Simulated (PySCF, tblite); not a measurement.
# C5H8O: Lewis adducts, NMR shifts, part 4 of 4

tblite 0.8.0 and PySCF 2.14.0. Atoms count from 0.

### 29 Lewis adducts: wB97X-D3(BJ)/ma-def2-TZVP

This step combines the energies above: geometries from PBE0-D3(BJ)/ma-def2-SVP, zero-point and thermal terms from GFN2-xTB.

The job: settings as JSON, then the geometry in Å.

```
{"job": {"kind": "la", "atoms": [0, 3], "partners": ["H-", "F-"], "geom": {"xc": "PBE0", "basis": "ma-def2-SVP", "d3": "d3bj", "grid": 1}, "level": {"xc": "wB97X", "basis": "ma-def2-TZVP", "d3": "d3bj", "solvents": ["methanol"]}}, "charge": 0, "multiplicity": 1}
C      1.559513    -1.292779     0.001838
C      0.621081    -0.336502    -0.049475
C      0.914924     1.111607     0.212256
C     -0.785265    -0.760171    -0.390857
C     -1.834086     0.316967    -0.509859
O     -1.066904    -1.925488    -0.572523
H      1.287394    -2.332535    -0.195892
H      2.601073    -1.061118     0.238200
H      0.348082     1.492624     1.076963
H      0.647467     1.745848    -0.647656
H      1.982759     1.263027     0.420453
H     -1.904396     0.906311     0.417128
H     -2.804741    -0.143143    -0.729662
H     -1.571794     1.021075    -1.315297
```

Output (the driver's rows laid out field by field):

```text
Lewis adducts, wB97X-D3(BJ)/ma-def2-TZVP // PBE0-D3(BJ)/ma-def2-SVP

row 1
  formula                 C5H9O
  charge                  -1
  multiplicity            1
  smiles                  CC(C)=C(C)[O-]
  kept                    yes
  pieces                  1
  point_group             C1
  partner                 H-
  start_atom              0
  bound_to                0 C 1.115
  nearest                 0 C 1.115
  parent_bonds_kept       yes
  electronic              244.86
  enthalpy                225.85
  free_energy             197.72
  solution                methanol 121.47
  partner_charge          0.077

row 2
  formula                 C5H9O
  charge                  -1
  multiplicity            1
  smiles                  C=C(C)[C@@H](C)[O-]
  kept                    yes
  pieces                  1
  point_group             C1
  partner                 H-
  start_atom              3
  bound_to                3 C 1.151
  nearest                 3 C 1.151
  parent_bonds_kept       yes
  electronic              163.7
  enthalpy                150.57
  free_energy             119.63
  solution                methanol 71.78
  partner_charge          -0.001

row 3
  formula                 C5H8FO
  charge                  -1
  multiplicity            1
  smiles                  C/C([O-])=C(\C)CF
  kept                    yes
  pieces                  1
  point_group             C1
  partner                 F-
  start_atom              0
  bound_to                0 C 1.471
  nearest                 0 C 1.471
  parent_bonds_kept       yes
  electronic              82.88
  enthalpy                81.96
  free_energy             47.69
  solution                methanol -62.16
  partner_charge          -0.447

row 4
  formula                 C5H8FO
  charge                  -1
  multiplicity            1
  smiles                  C=C(C)C(C)=O.[F-]
  kept                    no
  pieces                  2
  point_group             C1
  partner                 F-
  start_atom              3
  nearest                 3 C 1.65
  parent_bonds_kept       yes
  electronic              81.36
  enthalpy                81.94
  free_energy             45.22
  solution                methanol -37.77
  partner_charge          -0.588
```

Wall time 10 min (1 thread of Arm Neoverse V2, shared host); peak memory 1.5 GiB.

Some single points behind these values are not shown above.

Energy given off on binding (kJ/mol, gas phase, 298 K for the thermal columns):

```csv
partner,nearest atom,electronic,enthalpy,free energy
H- at C0,"C0, 1.11 Å",244.9,225.8,197.7
H- at C3,"C3, 1.15 Å",163.7,150.6,119.6
F- at C0,"C0, 1.47 Å",82.9,82.0,47.7
F- at C3,"C3, 1.65 Å",81.4,81.9,45.2
```

Enthalpies in a continuum (kJ/mol, same sign): methanol: H- at C0 121.5, H- at C3 71.8, F- at C0 -62.2, F- at C3 -37.8.

### 30 NMR shifts: GIAO PBE0/pcSseg-1

The job, as its differences from that of step 29:

```diff
@@ -1,2 +1,2 @@
-{"job": {"kind": "la", "atoms": [0, 3], "partners": ["H-", "F-"], "geom": {"xc": "PBE0", "basis": "ma-def2-SVP", "d3": "d3bj", "grid": 1}, "level": {"xc": "wB97X", "basis": "ma-def2-TZVP", "d3": "d3bj", "solvents": ["methanol"]}}, "charge": 0, "multiplicity": 1}
+{"job": {"kind": "nmr", "xc": "PBE0", "basis": "pcSseg-1", "pop": false}, "charge": 0, "multiplicity": 1}
 C      1.559513    -1.292779     0.001838
```

Method: GIAO PBE0/pcSseg-1 NMR shielding, non-relativistic, gas phase.

Standard output:

```text
coarse grid: 11480 points
cycle   1  E = -270.0186572519  dE =  6.623e-01  |g| = 8.022e-01  |ddm| = 3.287e+00
cycle   2  E = -269.6230102010  dE =  3.956e-01  |g| = 1.633e+00  |ddm| = 2.972e+00
cycle   3  E = -270.1442855123  dE = -5.213e-01  |g| = 1.793e-01  |ddm| = 2.367e+00
cycle   4  E = -270.1516875586  dE = -7.402e-03  |g| = 5.427e-02  |ddm| = 1.955e-01
cycle   5  E = -270.1523515400  dE = -6.640e-04  |g| = 1.351e-02  |ddm| = 5.687e-02
cycle   6  E = -270.1523868257  dE = -3.529e-05  |g| = 5.590e-03  |ddm| = 1.237e-02
cycle   7  E = -270.1523937757  dE = -6.950e-06  |g| = 1.842e-03  |ddm| = 5.233e-03
final grid: 110224 points
cycle   8  E = -270.1994943917  dE = -1.672e-05  |g| = 1.320e-02  |ddm| = 3.033e-02
cycle   9  E = -270.1994047642  dE =  8.963e-05  |g| = 2.532e-02  |ddm| = 3.389e-02
cycle  10  E = -270.1995291665  dE = -1.244e-04  |g| = 2.606e-03  |ddm| = 2.465e-02
cycle  11  E = -270.1995305764  dE = -1.410e-06  |g| = 3.172e-04  |ddm| = 2.021e-03
cycle  12  E = -270.1995305924  dE = -1.599e-08  |g| = 2.119e-04  |ddm| = 4.779e-04
cycle  13  E = -270.1995306037  dE = -1.130e-08  |g| = 3.240e-05  |ddm| = 2.022e-04
cycle  14  E = -270.1995306039  dE = -2.440e-10  |g| = 9.462e-06  |ddm| = 4.625e-05
converged SCF energy = -270.1995306039

GIAO shielding tensors (ppm)
atom      isotropic    diamagn.    paramagn.     s11        s22        s33       span
  0 C       49.787     252.547    -202.760    -60.023     51.022    158.360    218.384
  1 C       37.873     264.033    -226.160    -80.502     48.517    145.603    226.105
  2 C      162.768     247.370     -84.602    150.794    155.821    181.690     30.896
  3 C      -14.084     247.224    -261.308   -104.337    -35.802     97.888    202.224
  4 C      155.200     252.820     -97.620    139.077    141.915    184.608     45.530
  5 O     -314.759     400.332    -715.091   -888.960   -400.210    344.892   1233.852
  6 H       24.600      31.071      -6.471     22.407     22.902     28.490      6.083
  7 H       25.673      30.401      -4.728     22.780     25.140     29.100      6.321
  8 H       29.294      30.113      -0.819     25.803     27.895     34.183      8.381
  9 H       29.293      30.013      -0.720     25.661     28.179     34.039      8.378
 10 H       29.283      29.716      -0.433     25.289     28.439     34.121      8.832
 11 H       29.020      30.551      -1.531     25.291     29.678     32.090      6.799
 12 H       29.250      28.656       0.594     25.874     27.782     34.095      8.221
 13 H       29.077      30.087      -1.011     25.559     29.312     32.359      6.800
```

It took 12 s on 1 thread of Arm Neoverse V2, shared host; peak memory 0.73 GiB.

No reference compound was run at this level, so shieldings alone are listed. Atoms listed in one row are averaged.

```
        atoms                                  environment  σ (ppm)
           C3                       ketone carbonyl carbon    -14.1
           C1                   α carbon of a C=C–C=O unit     37.9
           C0                   β carbon of a C=C–C=O unit     49.8
           C4                methyl carbon α to a carbonyl    155.2
           C2                        allylic methyl carbon    162.8
           H6     hydrogen on a β carbon of a C=C–C=O unit    24.60
           H7     hydrogen on a β carbon of a C=C–C=O unit    25.67
H11, H12, H13  hydrogen on a methyl carbon α to a carbonyl    29.12
  H8, H9, H10         hydrogen on an allylic methyl carbon    29.29
           O5                                ketone oxygen   -314.8
```

### 31 NMR shifts (C5H9O−, CC(C)=C(C)[O-]): GIAO PBE0/pcSseg-1

The job: settings as JSON, then the geometry in Å.

```
{"job": {"kind": "nmr", "xc": "PBE0", "basis": "pcSseg-1", "pop": false}, "charge": -1, "multiplicity": 1}
C      1.628542    -1.287005    -0.456217
C      0.527742    -0.297665    -0.245435
C      0.953554     1.070121     0.186726
C     -0.791372    -0.689551    -0.454662
C     -1.910217     0.347142    -0.228815
O     -1.180435    -1.842214    -0.827550
H      1.192530    -2.257355    -0.740988
H      2.253167    -1.442438     0.453138
H      0.108193     1.762901     0.319687
H      1.646946     1.556249    -0.539545
H      1.512984     1.065564     1.152449
H     -1.906273     0.768967     0.792166
H     -2.871150    -0.162805    -0.389363
H     -1.847038     1.196122    -0.933409
H      2.342364    -0.985874    -1.257642
```

Method: GIAO PBE0/pcSseg-1 NMR shielding, non-relativistic, gas phase.

Standard output:

```text
coarse grid: 12096 points
cycle   1  E = -270.5709934498  dE =  5.609e-01  |g| = 9.288e-01  |ddm| = 3.378e+00
cycle   2  E = -268.3129930755  dE =  2.258e+00  |g| = 2.717e+00  |ddm| = 1.260e+01
cycle   3  E = -270.6955910670  dE = -2.383e+00  |g| = 5.340e-01  |ddm| = 1.243e+01
cycle   4  E = -270.7638577982  dE = -6.827e-02  |g| = 2.106e-01  |ddm| = 8.407e-01
cycle   5  E = -270.7738110999  dE = -9.953e-03  |g| = 7.006e-02  |ddm| = 2.931e-01
cycle   6  E = -270.7748881874  dE = -1.077e-03  |g| = 2.386e-02  |ddm| = 7.908e-02
cycle   7  E = -270.7750281656  dE = -1.400e-04  |g| = 4.277e-03  |ddm| = 3.081e-02
cycle   8  E = -270.7750314053  dE = -3.240e-06  |g| = 1.673e-03  |ddm| = 6.334e-03
final grid: 115600 points
cycle   9  E = -270.8218757630  dE = -2.397e-05  |g| = 1.138e-02  |ddm| = 3.442e-02
cycle  10  E = -270.8218007491  dE =  7.501e-05  |g| = 2.205e-02  |ddm| = 3.660e-02
cycle  11  E = -270.8219023396  dE = -1.016e-04  |g| = 2.582e-03  |ddm| = 2.882e-02
cycle  12  E = -270.8219038332  dE = -1.494e-06  |g| = 1.909e-04  |ddm| = 3.207e-03
cycle  13  E = -270.8219038422  dE = -8.993e-09  |g| = 4.876e-05  |ddm| = 4.008e-04
cycle  14  E = -270.8219038426  dE = -4.194e-10  |g| = 2.762e-05  |ddm| = 8.276e-05
converged SCF energy = -270.8219038426

GIAO shielding tensors (ppm)
atom      isotropic    diamagn.    paramagn.     s11        s22        s33       span
  0 C      164.446     244.761     -80.314    142.227    166.775    184.337     42.110
  1 C      120.323     259.661    -139.338     42.603    148.725    169.642    127.039
  2 C      159.588     246.201     -86.614    143.636    151.696    183.431     39.795
  3 C       20.831     241.034    -220.203    -76.389     42.808     96.074    172.462
  4 C      156.890     251.047     -94.157    127.590    160.740    182.341     54.750
  5 O       -8.478     402.467    -410.944   -241.272    -63.187    279.027    520.300
  6 H       27.809      30.572      -2.763     22.862     28.398     32.168      9.306
  7 H       30.568      29.666       0.902     25.936     28.724     37.044     11.109
  8 H       29.429      32.060      -2.631     25.578     29.916     32.792      7.214
  9 H       29.674      29.777      -0.104     25.417     27.678     35.925     10.508
 10 H       29.631      30.072      -0.441     25.310     27.685     35.899     10.589
 11 H       29.296      31.636      -2.341     25.166     29.642     33.079      7.913
 12 H       30.644      30.798      -0.154     27.860     29.659     34.413      6.553
 13 H       29.360      31.083      -1.723     25.469     29.337     33.273      7.803
 14 H       30.490      29.309       1.181     25.736     28.643     37.091     11.356
```

Wall time 12 s (1 thread of Arm Neoverse V2, shared host); peak memory 0.83 GiB.

No reference compound was run at this level, so shieldings alone are listed. Atoms listed in one row are averaged.

| atoms | environment | σ (ppm) |
| --- | --- | --- |
| C3 | carbon bonded to 2 C, O | 20.8 |
| C1 | carbon bonded to 3 C | 120.3 |
| C4 | carbon bonded to C, 3 H | 156.9 |
| C2 | carbon bonded to C, 3 H | 159.6 |
| C0 | carbon bonded to C, 3 H | 164.4 |
| H8, H9, H10 | hydrogen on a carbon bonded to C | 29.58 |
| H6, H7, H14 | hydrogen on a carbon bonded to C | 29.62 |
| H11, H12, H13 | hydrogen on a carbon bonded to C | 29.77 |
| O5 | oxygen bonded to C | -8.5 |

### 32 NMR shifts (C5H8FO−, C/C([O-])=C(\C)CF): GIAO PBE0/pcSseg-1

The job: settings as JSON, then the geometry in Å.

```
{"job": {"kind": "nmr", "xc": "PBE0", "basis": "pcSseg-1", "pop": false}, "charge": -1, "multiplicity": 1}
C      1.524928    -1.377342    -0.390372
C      0.519207    -0.342134    -0.214890
C      0.975563     1.042727     0.156295
C     -0.831597    -0.666935    -0.446220
C     -1.864563     0.453889    -0.251471
O     -1.283924    -1.792196    -0.782323
H      1.049865    -2.366797    -0.453708
H      2.318693    -1.363660     0.382545
H      0.283707     1.565073     0.842848
H      1.123983     1.726664    -0.708188
H      1.955112     1.000025     0.669791
H     -1.857353     0.846954     0.780686
H     -2.861925     0.045193    -0.467421
H     -1.674751     1.310190    -0.922108
F      2.316759    -1.263226    -1.624699
```

With the program's defaults for keys left out, this is: GIAO PBE0/pcSseg-1 NMR shielding, non-relativistic, gas phase.

Standard output:

```text
coarse grid: 12568 points
cycle   1  E = -369.7135834442  dE =  6.748e-01  |g| = 9.856e-01  |ddm| = 3.398e+00
cycle   2  E = -368.9737105615  dE =  7.399e-01  |g| = 2.071e+00  |ddm| = 6.431e+00
cycle   3  E = -369.8756609161  dE = -9.020e-01  |g| = 4.206e-01  |ddm| = 5.824e+00
cycle   4  E = -369.9125856527  dE = -3.692e-02  |g| = 1.243e-01  |ddm| = 5.961e-01
cycle   5  E = -369.9153677862  dE = -2.782e-03  |g| = 3.341e-02  |ddm| = 1.247e-01
cycle   6  E = -369.9155926754  dE = -2.249e-04  |g| = 1.297e-02  |ddm| = 3.711e-02
cycle   7  E = -369.9156354779  dE = -4.280e-05  |g| = 2.697e-03  |ddm| = 2.041e-02
cycle   8  E = -369.9156367897  dE = -1.312e-06  |g| = 1.042e-03  |ddm| = 3.413e-03
final grid: 121832 points
cycle   9  E = -369.9752128635  dE = -3.270e-05  |g| = 1.234e-02  |ddm| = 3.718e-02
cycle  10  E = -369.9751328131  dE =  8.005e-05  |g| = 2.342e-02  |ddm| = 3.687e-02
cycle  11  E = -369.9752441124  dE = -1.113e-04  |g| = 2.801e-03  |ddm| = 2.846e-02
cycle  12  E = -369.9752458068  dE = -1.694e-06  |g| = 3.577e-04  |ddm| = 3.663e-03
cycle  13  E = -369.9752458207  dE = -1.391e-08  |g| = 1.903e-04  |ddm| = 4.615e-04
cycle  14  E = -369.9752458264  dE = -5.688e-09  |g| = 2.675e-05  |ddm| = 1.858e-04
cycle  15  E = -369.9752458266  dE = -1.468e-10  |g| = 7.522e-06  |ddm| = 4.609e-05
converged SCF energy = -369.9752458266

GIAO shielding tensors (ppm)
atom      isotropic    diamagn.    paramagn.     s11        s22        s33       span
  0 C       92.792     239.436    -146.645     41.490     87.915    148.971    107.481
  1 C      109.114     260.700    -151.586     24.797    146.535    156.009    131.211
  2 C      161.636     245.887     -84.251    145.941    156.685    182.280     36.339
  3 C        9.631     242.100    -232.470    -87.562     18.773     97.682    185.244
  4 C      155.520     251.618     -96.098    127.507    156.912    182.140     54.633
  5 O      -48.685     402.020    -450.705   -322.762   -123.384    300.091    622.852
  6 H       25.163      29.865      -4.703     21.129     26.412     27.946      6.817
  7 H       27.006      29.410      -2.404     21.583     28.337     31.099      9.516
  8 H       29.610      31.537      -1.927     25.903     29.022     33.905      8.001
  9 H       29.026      29.722      -0.695     24.660     27.017     35.402     10.742
 10 H       29.935      30.308      -0.372     26.746     28.450     34.609      7.863
 11 H       29.394      31.471      -2.077     25.795     29.508     32.879      7.084
 12 H       30.495      30.534      -0.040     27.711     29.266     34.506      6.795
 13 H       29.580      31.074      -1.493     26.029     29.596     33.116      7.087
 14 F      353.433     476.132    -122.699    253.423    373.324    433.552    180.130
```

It took 16 s on 1 thread of Arm Neoverse V2, shared host; peak memory 0.94 GiB.

No reference compound was run at this level, so shieldings alone are listed. Atoms listed in one row are averaged.

```csv
atoms,environment,σ (ppm)
C3,"carbon bonded to 2 C, O",9.6
C0,"carbon bonded to C, F, 2 H",92.8
C1,carbon bonded to 3 C,109.1
C4,"carbon bonded to C, 3 H",155.5
C2,"carbon bonded to C, 3 H",161.6
"H6, H7","hydrogen on a carbon bonded to C, F",26.08
"H8, H9, H10",hydrogen on a carbon bonded to C,29.52
"H11, H12, H13",hydrogen on a carbon bonded to C,29.82
O5,oxygen bonded to C,-48.7
F14,fluorine bonded to C,353.4
```

### 33 Spectra of the species

The job: settings as JSON, then the geometry in Å.

```
{"job": {"kind": "la", "atoms": [0, 3], "partners": ["H-", "F-"], "geom": {"xc": "PBE0", "basis": "ma-def2-SVP", "d3": "d3bj", "grid": 1}, "level": {"xc": "wB97X", "basis": "ma-def2-TZVP", "d3": "d3bj", "solvents": ["methanol"]}, "spectra": true}, "charge": 0, "multiplicity": 1}
C      1.559513    -1.292779     0.001838
C      0.621081    -0.336502    -0.049475
C      0.914924     1.111607     0.212256
C     -0.785265    -0.760171    -0.390857
C     -1.834086     0.316967    -0.509859
O     -1.066904    -1.925488    -0.572523
H      1.287394    -2.332535    -0.195892
H      2.601073    -1.061118     0.238200
H      0.348082     1.492624     1.076963
H      0.647467     1.745848    -0.647656
H      1.982759     1.263027     0.420453
H     -1.904396     0.906311     0.417128
H     -2.804741    -0.143143    -0.729662
H     -1.571794     1.021075    -1.315297
```

Standard output:

```text
nmr C=C(C)C(C)=O +0: GIAO PBE0/pcSseg-1 NMR shielding, non-relativistic, gas phase
nmr CC(C)=C(C)[O-] -1: GIAO PBE0/pcSseg-1 NMR shielding, non-relativistic, gas phase
nmr C/C([O-])=C(\C)CF -1: GIAO PBE0/pcSseg-1 NMR shielding, non-relativistic, gas phase
```

Run time: 40 s. Hardware: 1 thread of Arm Neoverse V2, shared host; peak memory 0.94 GiB.

This step only lists the spectra that were run on the species above.

### 34 Summary of results

This closing draws on all 4 parts.

| quantity | value |
| --- | --- |
| strongest single infrared mode (GFN2-xTB) | 1735 cm⁻¹, 185 km/mol |
| zero-point energy (GFN2-xTB) | 72.3 kcal/mol |
| rotational constants (main isotopes) | 4.95, 3.41, 2.07 GHz |
| binding enthalpy (−ΔH), H- at C0 (wB97X-D3(BJ)/ma-def2-TZVP) | 225.8 kJ/mol |
| binding enthalpy (−ΔH), H- at C3 (wB97X-D3(BJ)/ma-def2-TZVP) | 150.6 kJ/mol |
| binding enthalpy (−ΔH), F- at C0 (wB97X-D3(BJ)/ma-def2-TZVP) | 82.0 kJ/mol |
| binding enthalpy (−ΔH), F- at C3 (wB97X-D3(BJ)/ma-def2-TZVP) | 81.9 kJ/mol |
| shieldings of C, H (PBE0/pcSseg-1, a mean where the table joins atoms) | C3 -14.1, C1 37.9, C0 49.8, C4 155.2, C2 162.8, H6 24.6, H7 25.7, H11 29.1 ppm and more |

In words: All 36 modes are real, so the xTB geometry is a minimum. The strongest single mode, at 1735 cm⁻¹, moves mainly C3 and O5. GFN2-xTB is a fitted tight-binding method: band positions and strengths are rough. Its intensities can rank the bands wrongly. Relaxing lowered the energy by 0.040 eV in 3 steps; the close pair that moved most is C1–C3, from 1.491 to 1.508 Å (PBE0/ma-def2-SVP). At wB97X-D3(BJ)/ma-def2-TZVP the binding enthalpy (−ΔH) runs from 81.9 kJ/mol (F- at C3) to 225.8 kJ/mol (H- at C0). At PBE0/pcSseg-1: Shielding is most anisotropic at O5 (span 1234 ppm, paramagnetic term -715 ppm).
